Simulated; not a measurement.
**HfGa (CsCl type): from the first guess to the electronic structure**

Aim: bring HfGa (CsCl type) to zero pressure, then compute its bands, density of states and charges. The cell was built by placing the elements on the sites of a structure type; the runs don't test whether it is the stable form.

Computed with an electronic-structure code (DFT PBE, scalar-relativistic, plane waves, PAW, unless a step's input says otherwise).

2 further runs of the same task are left out: 2 that didn't finish. Runs told in other sessions of the task aren't counted.

## Step 1: Starting point

The structure is cubic, space group Pm-3m (No. 221). Conventional cell: a = 3.354 Å, b = 3.354 Å, c = 3.354 Å, α = 90.00°, β = 90.00°, γ = 90.00°. Hf (site symmetry m-3m) is surrounded by 8 Ga at 2.90 Å. Around Ga (site symmetry m-3m) lie 8 Hf at 2.90 Å.

As a file:

```
CELL_PARAMETERS angstrom
3.35399 0.00000 0.00000
0.00000 3.35399 0.00000
0.00000 0.00000 3.35399
ATOMIC_POSITIONS crystal
Hf 0.00000 0.00000 0.00000
Ga 0.50000 0.50000 0.50000
```

## Step 2: At the starting volume

File input.yaml:

```yaml
crystal:
  lattice:
    - [3.3539938999, 0.0, 0.0]
    - [0.0, 3.3539938999, 0.0]
    - [0.0, 0.0, 3.3539938999]
  atoms:
    - { symbol: Hf, position: [0.0, 0.0, 0.0] }
    - { symbol: Ga, position: [0.5, 0.5, 0.5] }
basis:
  ecutwfc: 420
  ecutrho_ratio: 4
kpoints:
  mp_grid: { grid: [10, 10, 10] }
hamiltonian:
  xc: pbe
scf:
  occupations: { method: gaussian, width: 0.05 }
output:
  forces: true
  stress: true
  eigenvalues: true
```

The run is started by

```
> dft run input.yaml --threads 2 --pin off --max-ram 2662MiB --backend cpu --events-out ev --progress --plain --runs-dir out
```

Log:

```text
Warning: RAYON_NUM_THREADS=2 ignored (pool sized by the plan → 2); use --threads N
Engine: dft, aarch64-unknown-linux-gnu
Pseudopotentials: kind: paw
Pseudopotential: Hf, paw, valence charge 26, recommended cutoff 420 eV (normal), Hf.paw
Pseudopotential: Ga, paw, valence charge 13, recommended cutoff 420 eV (normal), Ga.paw
Functional definition: PBE
  parameter kappa = 0.804
  parameter beta = 0.06672455060314922
  exchange = pbe_x(kappa = kappa, mu = beta*pi^2/3)
  correlation = pbe_c(beta = beta)
Crystal: 2 atoms, lattice volume = 37.730 Å³
Basis set: ecut = 420 eV, 739 PW (Γ), exchange–correlation on 48×48×48 points (8 copies of the dense FFT grid, shifted against one another)
Bands: 24, of which v1, the nominal top of the filled ones, is band 20 counted from 1 (19 counted from 0)
Symmetry: 48 space group operations
Space group: Pm-3m (ITA 221), of the structure as read, at distance tolerance 3.4e-5 Å
k-points: 56 of 1000
Non-local potential: Hf, projectors of the file, l = 0: 3, l = 1: 2, l = 2: 2, l = 3: 3
Non-local potential: Ga, projectors of the file, l = 0: 2, l = 1: 2, l = 2: 3, l = 3: 1
PAW form: soft (Blöchl's): semilocal exchange-correlation on the pseudo side does not see the compensation charge
PAW one-centre angular grid: Hf, 590 points (default); XC on 64 Gauss nodes
PAW one-centre angular grid: Ga, 590 points (default); XC on 64 Gauss nodes
Initial density: superposition of atomic densities (neutral atoms: chi_scale 0, normalization atom), corrected by the library's trained network
Initial wavefunctions: pseudopotential atomic-orbital guess
Functional: x = pbe(κ = 0.804, μ = 0.2195149727645171), c = pbe(β = 0.06672455060314922)
SCF iter   1: F=—  HF=-19504.886189 eV  |F-HF|=—  |Δ(HF+E_count)|=         —  Δρ=5.06e-3  dr2=9.26e-3  ethr=1.77e-3  ⟨swp⟩=4.9  Hψ=4981  notcnv=0
preconditioner: auto → Kerker (q_TF=auto, 2.743 Å⁻¹)  [metal: Δε(μ)=0.019 eV  Ē_g=17.260 eV  σ=0.050 eV  W_gap=0.22  n_scr=18 (ndim 8)  ℏωp=36.8 eV  f_vac=0.000  D(μ)=2.92/eV (n_scr^D=26)]
SCF iter   2: F=—  HF=-19504.885106 eV  |F-HF|=—  |Δ(HF+E_count)|=   1.08e-3  Δρ=3.03e-3  dr2=3.48e-3  ethr=2.37e-5  ⟨swp⟩=1.7  Hψ=1859  notcnv=0
SCF iter   3: F=—  HF=-19504.884639 eV  |F-HF|=—  |Δ(HF+E_count)|=   4.67e-4  Δρ=6.18e-4  dr2=1.43e-4  ethr=8.93e-6  ⟨swp⟩=2.0  Hψ=1907  notcnv=0
SCF iter   4: F=—  HF=-19504.884464 eV  |F-HF|=—  |Δ(HF+E_count)|=   1.75e-4  Δρ=3.67e-4  dr2=3.09e-5  ethr=3.66e-7  ⟨swp⟩=2.0  Hψ=2443  notcnv=0
SCF iter   5: F=—  HF=-19504.884479 eV  |F-HF|=—  |Δ(HF+E_count)|=   1.49e-5  Δρ=1.24e-4  dr2=2.56e-6  ethr=7.92e-8  ⟨swp⟩=2.0  Hψ=2393  notcnv=0
SCF iter   6: F=—  HF=-19504.884477 eV  |F-HF|=—  |Δ(HF+E_count)|=   1.71e-6  Δρ=3.74e-5  dr2=4.92e-7  ethr=6.57e-9  ⟨swp⟩=2.2  Hψ=2194  notcnv=0
SCF iter   7: F=-19504.884477 eV  HF=-19504.884477 eV  |F-HF|=2.50e-8  |Δ(HF+E_count)|=   2.72e-7  Δρ=1.68e-5  dr2=5.76e-8  ethr=2.56e-10  ⟨swp⟩=6.4  Hψ=6346  notcnv=0
SCF 1 converged in 7 iterations: F = -19504.884477 eV  dr2 = 5.76e-8
SCF converged after 7 iterations
Free energy (F): -19504.884477 eV
Harris-Foulkes:  -19504.884477 eV  (|F-HF|=2.50e-8)
Internal energy: -19504.880392 eV  (E = F + TS)
E sigma→0 (E₀):  -19504.882434 eV
Entropy (-TS):   -0.004085 eV (-2.042 meV/atom)
Fermi energy:    17.069649 eV
--- Per-component energies (eV) ---
  E_band       = 11.553627
  E_kinetic    = 539.503596
  E_local      = -6859.426779  (includes V_loc(G=0)·N_el)
  E_nonlocal   = -822.409372
  E_hartree    = 3230.536750
  E_xc         = -369.716655
  E_vxc        = -324.970518  (∫ρ·V_xc dr)
  E_paw        = -8913.046436  (= ΣΔE_a)
  E_vpaw       = 1017.772386  (= ΣTr[D̂ρ^β])
  E_aug_tail   = -0.000079  (compensation charges beyond the density's cutoff)
  E_ewald      = -6310.321417
  E_smearing   = -0.004085  (= −TS)
  E_closure    = -0.000000  (closes the sum)
  Σ components = -19504.884477   (vs F -19504.884477, Δ=0.00e0)
--- Forces (eV/Å), atoms counted from 1 ---
  atom   1  Hf    -0.00000000     0.00000000    -0.00000000
  atom   2  Ga     0.00000000     0.00000000    -0.00000000
  max |Σ_I F_I| component: 6.31e-30 eV/Å
--- Stress (GPa, compression-positive) ---
       -0.990475       0.000000       0.000000
        0.000000      -0.990475       0.000000
        0.000000       0.000000      -0.990475
  P = ⅓ Tr σ = -0.9905 GPa (-9.905 kbar)
--- Band table (eV; the first three rows and the last of 56) ---
  k-point 0: bands = ["-45.1811", "-13.7434", "-13.7434", "-13.7434", "2.2001", "2.2001", "2.2828", "2.2828", "2.2828", "4.8342", "4.8402", "4.8402", "4.8402", "4.8646", "4.8646", "4.8646", "6.8776", "15.6551", "15.6551", "20.4158", "20.4158", "20.4158", "20.6264", "20.6264"]
  k-point 1: bands = ["-45.1802", "-13.7693", "-13.7412", "-13.7412", "2.2015", "2.2105", "2.2807", "2.2807", "2.2832", "4.8344", "4.8399", "4.8413", "4.8413", "4.8617", "4.8658", "4.8658", "7.0439", "15.5485", "15.7131", "19.4212", "19.4212", "19.8596", "20.6464", "21.7238"]
  k-point 2: bands = ["-45.1778", "-13.8366", "-13.7356", "-13.7356", "2.2051", "2.2378", "2.2752", "2.2752", "2.2840", "4.8349", "4.8391", "4.8440", "4.8440", "4.8541", "4.8693", "4.8693", "7.5309", "14.9277", "15.8730", "18.4888", "18.4888", "19.4854", "20.6993", "22.9861"]
  k-point 55: bands = ["-45.1527", "-13.9407", "-13.9407", "-13.9407", "2.2321", "2.2321", "2.2321", "2.3743", "2.3743", "4.8035", "4.8544", "4.8544", "4.8544", "4.8587", "4.8587", "4.8587", "13.3731", "13.3731", "13.3731", "14.2047", "21.1094", "21.1094", "21.1094", "22.4936"]
```

Run time: 1.3 s. Hardware: 2 threads of Arm Neoverse V2, shared host; peak memory 0.35 GiB.

Result: volume 18.865 Å³/atom, pressure -0.99 GPa, a metal on this mesh.

## Step 3: Next volume: 18.740 Å³/atom

Changes to input.yaml since step 2:

```diff
@@ -2,5 +2,5 @@
   lattice:
-    - [3.3539938999, 0.0, 0.0]
-    - [0.0, 3.3539938999, 0.0]
-    - [0.0, 0.0, 3.3539938999]
+    - [3.3465952622, 0.0, 0.0]
+    - [0.0, 3.3465952622, 0.0]
+    - [0.0, 0.0, 3.3465952622]
   atoms:
```

The run is started by

```
> dft run input.yaml --threads 2 --pin off --max-ram 2662MiB --backend cpu --events-out ev --progress --plain --runs-dir out
```

Log:

```text
Warning: RAYON_NUM_THREADS=2 ignored (pool sized by the plan → 2); use --threads N
Engine: dft, aarch64-unknown-linux-gnu
Pseudopotentials: kind: paw
Pseudopotential: Hf, paw, valence charge 26, recommended cutoff 420 eV (normal), Hf.paw
Pseudopotential: Ga, paw, valence charge 13, recommended cutoff 420 eV (normal), Ga.paw
Functional definition: PBE
  parameter kappa = 0.804
  parameter beta = 0.06672455060314922
  exchange = pbe_x(kappa = kappa, mu = beta*pi^2/3)
  correlation = pbe_c(beta = beta)
Crystal: 2 atoms, lattice volume = 37.481 Å³
Basis set: ecut = 420 eV, 739 PW (Γ), exchange–correlation on 48×48×48 points (8 copies of the dense FFT grid, shifted against one another)
Bands: 24, of which v1, the nominal top of the filled ones, is band 20 counted from 1 (19 counted from 0)
Symmetry: 48 space group operations
Space group: Pm-3m (ITA 221), of the structure as read, at distance tolerance 3.3e-5 Å
k-points: 56 of 1000
Non-local potential: Hf, projectors of the file, l = 0: 3, l = 1: 2, l = 2: 2, l = 3: 3
Non-local potential: Ga, projectors of the file, l = 0: 2, l = 1: 2, l = 2: 3, l = 3: 1
PAW form: soft (Blöchl's): semilocal exchange-correlation on the pseudo side does not see the compensation charge
PAW one-centre angular grid: Hf, 590 points (default); XC on 64 Gauss nodes
PAW one-centre angular grid: Ga, 590 points (default); XC on 64 Gauss nodes
Initial density: superposition of atomic densities (neutral atoms: chi_scale 0, normalization atom), corrected by the library's trained network
Initial wavefunctions: pseudopotential atomic-orbital guess
Functional: x = pbe(κ = 0.804, μ = 0.2195149727645171), c = pbe(β = 0.06672455060314922)
SCF iter   1: F=—  HF=-19504.887357 eV  |F-HF|=—  |Δ(HF+E_count)|=         —  Δρ=5.15e-3  dr2=9.61e-3  ethr=1.77e-3  ⟨swp⟩=5.1  Hψ=5030  notcnv=0
preconditioner: auto → Kerker (q_TF=auto, 2.746 Å⁻¹)  [metal: Δε(μ)=0.033 eV  Ē_g=17.278 eV  σ=0.050 eV  W_gap=0.35  n_scr=18 (ndim 8)  ℏωp=36.9 eV  f_vac=0.000  D(μ)=2.77/eV (n_scr^D=26)]
SCF iter   2: F=—  HF=-19504.886190 eV  |F-HF|=—  |Δ(HF+E_count)|=   1.17e-3  Δρ=3.10e-3  dr2=3.65e-3  ethr=2.46e-5  ⟨swp⟩=1.7  Hψ=1875  notcnv=0
SCF iter   3: F=—  HF=-19504.885682 eV  |F-HF|=—  |Δ(HF+E_count)|=   5.08e-4  Δρ=6.38e-4  dr2=1.54e-4  ethr=9.36e-6  ⟨swp⟩=2.0  Hψ=1907  notcnv=0
SCF iter   4: F=—  HF=-19504.885490 eV  |F-HF|=—  |Δ(HF+E_count)|=   1.93e-4  Δρ=3.75e-4  dr2=3.16e-5  ethr=3.95e-7  ⟨swp⟩=2.0  Hψ=2446  notcnv=0
SCF iter   5: F=—  HF=-19504.885499 eV  |F-HF|=—  |Δ(HF+E_count)|=   9.77e-6  Δρ=1.24e-4  dr2=2.60e-6  ethr=8.11e-8  ⟨swp⟩=2.0  Hψ=2392  notcnv=0
SCF iter   6: F=—  HF=-19504.885498 eV  |F-HF|=—  |Δ(HF+E_count)|=   1.64e-6  Δρ=3.82e-5  dr2=5.13e-7  ethr=6.65e-9  ⟨swp⟩=2.3  Hψ=2206  notcnv=0
SCF iter   7: F=-19504.885497 eV  HF=-19504.885497 eV  |F-HF|=3.16e-8  |Δ(HF+E_count)|=   3.18e-7  Δρ=1.73e-5  dr2=5.85e-8  ethr=2.56e-10  ⟨swp⟩=4.2  Hψ=6332  notcnv=0
SCF 1 converged in 7 iterations: F = -19504.885497 eV  dr2 = 5.85e-8
SCF converged after 7 iterations
Free energy (F): -19504.885497 eV
Harris-Foulkes:  -19504.885497 eV  (|F-HF|=3.16e-8)
Internal energy: -19504.881526 eV  (E = F + TS)
E sigma→0 (E₀):  -19504.883511 eV
Entropy (-TS):   -0.003972 eV (-1.986 meV/atom)
Fermi energy:    17.199886 eV
--- Per-component energies (eV) ---
  E_band       = 16.844011
  E_kinetic    = 539.851965
  E_local      = -6837.090060  (includes V_loc(G=0)·N_el)
  E_nonlocal   = -822.406187
  E_hartree    = 3221.958457
  E_xc         = -369.861347
  E_vxc        = -325.165752  (∫ρ·V_xc dr)
  E_paw        = -8913.062017  (= ΣΔE_a)
  E_vpaw       = 1017.727253  (= ΣTr[D̂ρ^β])
  E_aug_tail   = -0.000090  (compensation charges beyond the density's cutoff)
  E_ewald      = -6324.272247
  E_smearing   = -0.003972  (= −TS)
  E_closure    = 0.000000  (closes the sum)
  Σ components = -19504.885497   (vs F -19504.885497, Δ=0.00e0)
--- Forces (eV/Å), atoms counted from 1 ---
  atom   1  Hf    -0.00000000     0.00000000     0.00000000
  atom   2  Ga     0.00000000    -0.00000000    -0.00000000
  max |Σ_I F_I| component: 1.35e-29 eV/Å
--- Stress (GPa, compression-positive) ---
       -0.327690       0.000000       0.000000
       -0.000000      -0.327690       0.000000
        0.000000      -0.000000      -0.327690
  P = ⅓ Tr σ = -0.3277 GPa (-3.277 kbar)
--- Band table (eV; the first three rows and the last of 56) ---
  k-point 0: bands = ["-45.0296", "-13.5930", "-13.5930", "-13.5930", "2.3161", "2.3161", "2.4008", "2.4008", "2.4008", "4.9860", "4.9919", "4.9919", "4.9919", "5.0166", "5.0166", "5.0166", "6.9661", "15.7701", "15.7701", "20.5645", "20.5645", "20.5645", "20.7836", "20.7836"]
  k-point 1: bands = ["-45.0287", "-13.6196", "-13.5908", "-13.5908", "2.3175", "2.3267", "2.3987", "2.3987", "2.4012", "4.9862", "4.9916", "4.9930", "4.9930", "5.0136", "5.0179", "5.0179", "7.1336", "15.6644", "15.8284", "19.5655", "19.5655", "20.0112", "20.8037", "21.8853"]
  k-point 2: bands = ["-45.0262", "-13.6886", "-13.5850", "-13.5850", "2.3212", "2.3546", "2.3931", "2.3931", "2.4020", "4.9868", "4.9908", "4.9958", "4.9958", "5.0059", "5.0214", "5.0214", "7.6240", "15.0457", "15.9893", "18.6258", "18.6258", "19.6372", "20.8570", "23.1550"]
  k-point 55: bands = ["-45.0003", "-13.7951", "-13.7951", "-13.7951", "2.3495", "2.3495", "2.3495", "2.4938", "2.4938", "4.9545", "5.0062", "5.0062", "5.0062", "5.0109", "5.0109", "5.0109", "13.4721", "13.4721", "13.4721", "14.3451", "21.2728", "21.2728", "21.2728", "22.6697"]
```

Run time: 1.3 s. Hardware: 2 threads of Arm Neoverse V2, shared host; peak memory 0.35 GiB.

Read off: volume 18.740 Å³/atom, pressure -0.33 GPa, no gap.

## Step 4: Stepping to 18.680 Å³/atom

Changes to input.yaml since step 3:

```diff
@@ -2,5 +2,5 @@
   lattice:
-    - [3.3465952622, 0.0, 0.0]
-    - [0.0, 3.3465952622, 0.0]
-    - [0.0, 0.0, 3.3465952622]
+    - [3.343023042, 0.0, 0.0]
+    - [0.0, 3.343023042, 0.0]
+    - [0.0, 0.0, 3.343023042]
   atoms:
```

The run is started by

```
> dft run input.yaml --threads 2 --pin off --max-ram 2662MiB --backend cpu --events-out ev --progress --plain --runs-dir out
```

Log:

```text
Warning: RAYON_NUM_THREADS=2 ignored (pool sized by the plan → 2); use --threads N
Engine: dft, aarch64-unknown-linux-gnu
Pseudopotentials: kind: paw
Pseudopotential: Hf, paw, valence charge 26, recommended cutoff 420 eV (normal), Hf.paw
Pseudopotential: Ga, paw, valence charge 13, recommended cutoff 420 eV (normal), Ga.paw
Functional definition: PBE
  parameter kappa = 0.804
  parameter beta = 0.06672455060314922
  exchange = pbe_x(kappa = kappa, mu = beta*pi^2/3)
  correlation = pbe_c(beta = beta)
Crystal: 2 atoms, lattice volume = 37.361 Å³
Basis set: ecut = 420 eV, 739 PW (Γ), exchange–correlation on 48×48×48 points (8 copies of the dense FFT grid, shifted against one another)
Bands: 24, of which v1, the nominal top of the filled ones, is band 20 counted from 1 (19 counted from 0)
Symmetry: 48 space group operations
Space group: Pm-3m (ITA 221), of the structure as read, at distance tolerance 3.3e-5 Å
k-points: 56 of 1000
Non-local potential: Hf, projectors of the file, l = 0: 3, l = 1: 2, l = 2: 2, l = 3: 3
Non-local potential: Ga, projectors of the file, l = 0: 2, l = 1: 2, l = 2: 3, l = 3: 1
PAW form: soft (Blöchl's): semilocal exchange-correlation on the pseudo side does not see the compensation charge
PAW one-centre angular grid: Hf, 590 points (default); XC on 64 Gauss nodes
PAW one-centre angular grid: Ga, 590 points (default); XC on 64 Gauss nodes
Initial density: superposition of atomic densities (neutral atoms: chi_scale 0, normalization atom), corrected by the library's trained network
Initial wavefunctions: pseudopotential atomic-orbital guess
Functional: x = pbe(κ = 0.804, μ = 0.2195149727645171), c = pbe(β = 0.06672455060314922)
SCF iter   1: F=—  HF=-19504.887544 eV  |F-HF|=—  |Δ(HF+E_count)|=         —  Δρ=5.19e-3  dr2=9.74e-3  ethr=1.77e-3  ⟨swp⟩=5.1  Hψ=5017  notcnv=0
preconditioner: auto → Kerker (q_TF=auto, 2.748 Å⁻¹)  [metal: Δε(μ)=0.040 eV  Ē_g=17.287 eV  σ=0.050 eV  W_gap=0.41  n_scr=18 (ndim 8)  ℏωp=37.0 eV  f_vac=0.000  D(μ)=2.69/eV (n_scr^D=26)]
SCF iter   2: F=—  HF=-19504.886340 eV  |F-HF|=—  |Δ(HF+E_count)|=   1.20e-3  Δρ=3.12e-3  dr2=3.72e-3  ethr=2.50e-5  ⟨swp⟩=1.8  Hψ=1876  notcnv=0
SCF iter   3: F=—  HF=-19504.885799 eV  |F-HF|=—  |Δ(HF+E_count)|=   5.41e-4  Δρ=6.36e-4  dr2=1.53e-4  ethr=9.55e-6  ⟨swp⟩=2.0  Hψ=1909  notcnv=0
SCF iter   4: F=—  HF=-19504.885611 eV  |F-HF|=—  |Δ(HF+E_count)|=   1.89e-4  Δρ=3.76e-4  dr2=3.16e-5  ethr=3.92e-7  ⟨swp⟩=2.0  Hψ=2433  notcnv=0
SCF iter   5: F=—  HF=-19504.885618 eV  |F-HF|=—  |Δ(HF+E_count)|=   7.36e-6  Δρ=1.22e-4  dr2=2.47e-6  ethr=8.11e-8  ⟨swp⟩=2.0  Hψ=2392  notcnv=0
SCF iter   6: F=—  HF=-19504.885616 eV  |F-HF|=—  |Δ(HF+E_count)|=   1.53e-6  Δρ=3.81e-5  dr2=5.12e-7  ethr=6.34e-9  ⟨swp⟩=2.4  Hψ=2234  notcnv=0
SCF iter   7: F=-19504.885616 eV  HF=-19504.885616 eV  |F-HF|=1.67e-8  |Δ(HF+E_count)|=   3.21e-7  Δρ=1.70e-5  dr2=6.17e-8  ethr=2.56e-10  ⟨swp⟩=4.2  Hψ=6320  notcnv=0
SCF 1 converged in 7 iterations: F = -19504.885616 eV  dr2 = 6.17e-8
SCF converged after 7 iterations
Free energy (F): -19504.885616 eV
Harris-Foulkes:  -19504.885616 eV  (|F-HF|=1.67e-8)
Internal energy: -19504.881709 eV  (E = F + TS)
E sigma→0 (E₀):  -19504.883663 eV
Entropy (-TS):   -0.003907 eV (-1.953 meV/atom)
Fermi energy:    17.263059 eV
--- Per-component energies (eV) ---
  E_band       = 19.413149
  E_kinetic    = 540.021683
  E_local      = -6826.270615  (includes V_loc(G=0)·N_el)
  E_nonlocal   = -822.403908
  E_hartree    = 3217.803770
  E_xc         = -369.932067
  E_vxc        = -325.261073  (∫ρ·V_xc dr)
  E_paw        = -8913.070340  (= ΣΔE_a)
  E_vpaw       = 1017.707634  (= ΣTr[D̂ρ^β])
  E_aug_tail   = -0.000120  (compensation charges beyond the density's cutoff)
  E_ewald      = -6331.030110
  E_smearing   = -0.003907  (= −TS)
  E_closure    = 0.000000  (closes the sum)
  Σ components = -19504.885616   (vs F -19504.885616, Δ=0.00e0)
--- Forces (eV/Å), atoms counted from 1 ---
  atom   1  Hf    -0.00000000     0.00000000    -0.00000000
  atom   2  Ga     0.00000000    -0.00000000    -0.00000000
  max |Σ_I F_I| component: 1.24e-29 eV/Å
--- Stress (GPa, compression-positive) ---
        0.001366      -0.000000       0.000000
        0.000000       0.001366      -0.000000
        0.000000       0.000000       0.001366
  P = ⅓ Tr σ = 0.0014 GPa (0.014 kbar)
--- Band table (eV; the first three rows and the last of 56) ---
  k-point 0: bands = ["-44.9563", "-13.5201", "-13.5201", "-13.5201", "2.3726", "2.3726", "2.4583", "2.4583", "2.4583", "5.0597", "5.0655", "5.0655", "5.0655", "5.0904", "5.0904", "5.0904", "7.0092", "15.8259", "15.8259", "20.6368", "20.6368", "20.6368", "20.8599", "20.8599"]
  k-point 1: bands = ["-44.9553", "-13.5470", "-13.5179", "-13.5179", "2.3740", "2.3834", "2.4562", "2.4562", "2.4587", "5.0599", "5.0652", "5.0667", "5.0667", "5.0874", "5.0917", "5.0917", "7.1773", "15.7206", "15.8843", "19.6356", "19.6356", "20.0849", "20.8800", "21.9638"]
  k-point 2: bands = ["-44.9528", "-13.6169", "-13.5120", "-13.5120", "2.3778", "2.4115", "2.4505", "2.4505", "2.4596", "5.0605", "5.0644", "5.0694", "5.0694", "5.0796", "5.0952", "5.0952", "7.6693", "15.1030", "16.0456", "18.6922", "18.6922", "19.7109", "20.9335", "23.2370"]
  k-point 55: bands = ["-44.9264", "-13.7246", "-13.7246", "-13.7246", "2.4068", "2.4068", "2.4068", "2.5520", "2.5520", "5.0277", "5.0799", "5.0799", "5.0799", "5.0847", "5.0847", "5.0847", "13.5203", "13.5203", "13.5203", "14.4134", "21.3523", "21.3523", "21.3523", "22.7551"]
```

Wall time 1.3 s (2 threads of Arm Neoverse V2, shared host); peak memory 0.35 GiB.

Result: volume 18.680 Å³/atom, pressure 0.00 GPa, a metal on this mesh.

## Step 5: The way to zero pressure

```csv
step,level,mesh,relaxed,volume (Å³/atom),pressure (GPa)
2,PBE,10×10×10,nothing,18.865,-0.99
3,PBE,10×10×10,nothing,18.740,-0.33
4,PBE,10×10×10,nothing,18.680,0.00
```

How the cell compares, before and after:

| cell as typed | before | after | change |
| --- | --- | --- | --- |
| a (Å) | 3.354 | 3.343 | -0.3 % |
| b (Å) | 3.354 | 3.343 | -0.3 % |
| c (Å) | 3.354 | 3.343 | -0.3 % |
| volume (Å³/atom) | 18.865 | 18.680 | -1.0 % |
| shortest distance (Å) | 2.905 | 2.895 | -0.3 % |
| space group | Pm-3m | Pm-3m | same |

(Continued in part 2 of 2.)
